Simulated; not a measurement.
# InO₂ (doublet): the correlation ladder at a displaced geometry (v2), def2-SVP

The task here is to estimate one member of a computed series from the others.

The runs use an electronic-structure code, Gaussian basis; def2-SVP, core rule «outside noble gas», up to 11 orbitals frozen.

The runs, in order: UHF; CCSD(T) on ROHF; CCSD(T) on UHF; BCCD(T) on ROHF; CISD; CCSDT(Q) on UHF.

28 further runs of the same task are left out: 12 for a known fault of the program, 5 that didn't finish, 11 set aside as unsound or not needed.

## The geometry

The geometry is a PBE0/def2-TZVP stationary point (not a proven minimum) with its atoms shifted at random (size 0.100 Å). No spin-orbit coupling is included. Elements past krypton take def2 core potentials.

3 atoms, charge 0, spin multiplicity 2.

Atoms are counted from 1 here; the program's logs count them from 0.

Bond lengths: In1–O2 1.858 Å, In1–O3 1.868 Å. Angles: O2–In1–O3 172.2°.

The first run:

Contents of in.yaml:

```yaml
crystal:
  periodic: [false, false, false]
  atoms:
    - {symbol: In, position_ang: [0.084376, 0.005225, -0.005002]}
    - {symbol: O, position_ang: [-0.080498, 0.013599, -1.855754]}
    - {symbol: O, position_ang: [-0.003878, -0.018825, 1.860756]}
basis:
  gaussian: {orbitals: def2-SVP}
magnetization: {spin_polarized: true, initial_magnetization: 1}
hamiltonian: {xc: hf}
output: {orbitals: {seedname: orbitals}}
```

On the command line:

```sh
dft run in.yaml --threads 1 --pin off --events-out ev --progress --plain --max-ram 2393MiB
```

Among the steps run: UHF; CCSD(T) on ROHF; CCSD(T) on UHF; BCCD(T) on ROHF; CISD; CCSDT(Q) on UHF.

One table of the session follows, with a row left open; its other results are not shown here.

| method | from UCCSDT(Q) (meV) |
| --- | --- |
| RMP2 | +22.7 |
| UMP2 | +2102.5 |
| RCCSD | +954.8 |
| UCCSD | +762.5 |
| RCCSD(T) | +256.9 |
| UCCSD(T) | +271.1 |
| BCCD(T) | +255.8 |
| UCCSDT | ? |
| UCCSDT(Q) | 0 |

Estimate the missing values for UCCSDT.

As computed: from UCCSDT(Q) (meV): +173.2. In the column «from UCCSDT(Q) (meV)» it lies between RMP2 (+22.7) and BCCD(T) (+255.8).

Not comparable, so not listed: CISD (they don't share determinant, frozen orbitals or solution with the rows shown, or repeat one).

Left out of the table: ROHF, UHF (another determinant or state than the rows shown).

To keep in mind: The determinant is far from a pure spin state, so its energy mixes those of several spin states (harmless only where they are near-degenerate, as at dissociation). The report flags that the cluster equations may have other roots. The program flags RCCSD(T), BCCD(T) as in doubt, so those rows may rest on another solution; read them beside their warnings. Warnings: spin contamination; coupled cluster took another determinant than the lowest; large T1 diagnostic. Restricted and unrestricted rows rest on different reference determinants; where their highest levels disagree by more than a few hundredths of an eV, they describe different states and don't form one ladder. Warnings in the runs' records: other roots.

Time and hardware: 6 timed runs behind this (inputs of 3 atoms) needed 5.5 s to 2.5 min of wall time each (median 32 s), on one thread of Arm Neoverse V2. Of these: BCCD(T)/def2-SVP, 33 s; CCSD(T)/def2-SVP (2 runs), 32 to 43 s each; CCSDT(Q)/def2-SVP, 2.5 min. Each time covers all that its run computed. The hosts were shared, so the times are rough. The program was a development build.
